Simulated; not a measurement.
I need a single point from an input written key by key of CH7FOSi2, SMILES O[SiH2]C[SiH2]F. Use the program, Python API. Settings: PBE, def2-SVP basis, multiplicity 1.

```yaml
atoms:
  - { symbol: O, position_ang: [-1.7865, 0.5214, -1.8589] }
  - { symbol: Si, position_ang: [-0.5269, -0.1373, -1.1331] }
  - { symbol: C, position_ang: [-0.3726, 0.4015, 0.6053] }
  - { symbol: Si, position_ang: [1.2064, -0.4950, 1.2510] }
  - { symbol: F, position_ang: [1.3653, -0.0574, 2.7587] }
  - { symbol: H, position_ang: [-1.7303, 1.5036, -2.1567] }
  - { symbol: H, position_ang: [-0.6551, -1.6007, -1.2274] }
  - { symbol: H, position_ang: [0.7008, 0.2895, -1.9266] }
  - { symbol: H, position_ang: [-1.2285, 0.1701, 1.2445] }
  - { symbol: H, position_ang: [-0.1931, 1.4839, 0.7109] }
  - { symbol: H, position_ang: [0.9199, -1.9761, 1.2616] }
  - { symbol: H, position_ang: [2.3776, -0.1586, 0.5047] }
```

`ch7fosi2_deck.py`
```python
"""Run CH7FOSi2 from an input written out key by key."""

import dft as az
import numpy as np
import pandas as pd

DECK = """
crystal:
  periodic: [false, false, false]
  atoms:
    - { symbol: O, position_ang: [-1.7865, 0.5214, -1.8589] }
    - { symbol: Si, position_ang: [-0.5269, -0.1373, -1.1331] }
    - { symbol: C, position_ang: [-0.3726, 0.4015, 0.6053] }
    - { symbol: Si, position_ang: [1.2064, -0.495, 1.251] }
    - { symbol: F, position_ang: [1.3653, -0.0574, 2.7587] }
    - { symbol: H, position_ang: [-1.7303, 1.5036, -2.1567] }
    - { symbol: H, position_ang: [-0.6551, -1.6007, -1.2274] }
    - { symbol: H, position_ang: [0.7008, 0.2895, -1.9266] }
    - { symbol: H, position_ang: [-1.2285, 0.1701, 1.2445] }
    - { symbol: H, position_ang: [-0.1931, 1.4839, 0.7109] }
    - { symbol: H, position_ang: [0.9199, -1.9761, 1.2616] }
    - { symbol: H, position_ang: [2.3776, -0.1586, 0.5047] }
basis:
  gaussian:
    orbitals: def2-SVP
    point_charges: [{ charge: 0.5, position_ang: [0.0, 0.0, 5.26] }]
hamiltonian:
  xc: pbe
output:
  forces: true
"""


def main() -> None:
    session = az.Session.from_yaml(DECK)
    data = session.plan(threads=1).execute().report

    print("reference energy %16.6f eV" % data["reference_energy_ev"])
    print("total energy     %16.6f eV" % data["free_energy_ev"])
    print("occupied orbitals outside the frozen core (up, down):", data["n_occupied"], " frozen:", data["n_frozen"], " virtual:", data["n_virtual"])
    symbols = ["O", "Si", "C", "Si", "F", "H", "H", "H", "H", "H", "H", "H"]
    field = data["mean_field"]
    print("<S^2> =", round(abs(field["state"]["spin_squared"]), 4), " all-electron relativity setting:", field["relativity"])
    print("passes:", field["passes"])
    if "symmetry" in field:
        print("occupied orbitals by irrep:", field["symmetry"]["occupied"])

    forces = np.array(data["forces_ev_ang"])
    print("largest force", round(float(np.linalg.norm(forces, axis=1).max()), 4), "eV/A, rms", round(float(np.sqrt((forces ** 2).mean())), 4))
    charges = data["charge_distribution"]
    table = pd.DataFrame({"atom": symbols, "mulliken": charges["mulliken_charges_e"], "lowdin": charges["lowdin_charges_e"]})
    print(table.round(3).to_string())
    print("dipole (e A):", np.round(charges["dipole_moment_e_ang"], 4) + 0.0)


if __name__ == "__main__":
    main()
```

Output of `python ch7fosi2_deck.py`:
```text
reference energy    -21648.344433 eV
total energy        -21648.344433 eV
occupied orbitals outside the frozen core (up, down): [29, 29]  frozen: 0  virtual: [84, 84]
<S^2> = 0.0  all-electron relativity setting: none
passes: {'evaluations': 16, 'products': 11}
largest force 4.6639 eV/A, rms 1.2628
   atom  mulliken  lowdin
0     O    -0.344   0.064
1    Si     0.436   0.150
2     C    -0.440  -0.265
3    Si     0.546   0.233
4     F    -0.314   0.008
5     H     0.220   0.056
6     H    -0.065  -0.074
7     H    -0.083  -0.087
8     H     0.077   0.029
9     H     0.083   0.033
10    H    -0.065  -0.077
11    H    -0.050  -0.071
dipole (e A): [-0.0107  0.3265 -0.3329]
```

Reading the output:
- These settings explore the input space; basis and method may be short of convergence.
- The geometry is a force-field or estimated start, not a minimum of this method, and the basis set is short of its limit.
- The Löwdin charges here are taken after orthogonalising the functions within each atom; they differ from plain Löwdin charges, and their signs can be unphysical.
- Run time: 4.4 s on 1 thread of Arm Neoverse V1, with other jobs on the host, peak memory 0.24 GiB.

(Lines on the test bed's own set-up are left out of the output.)
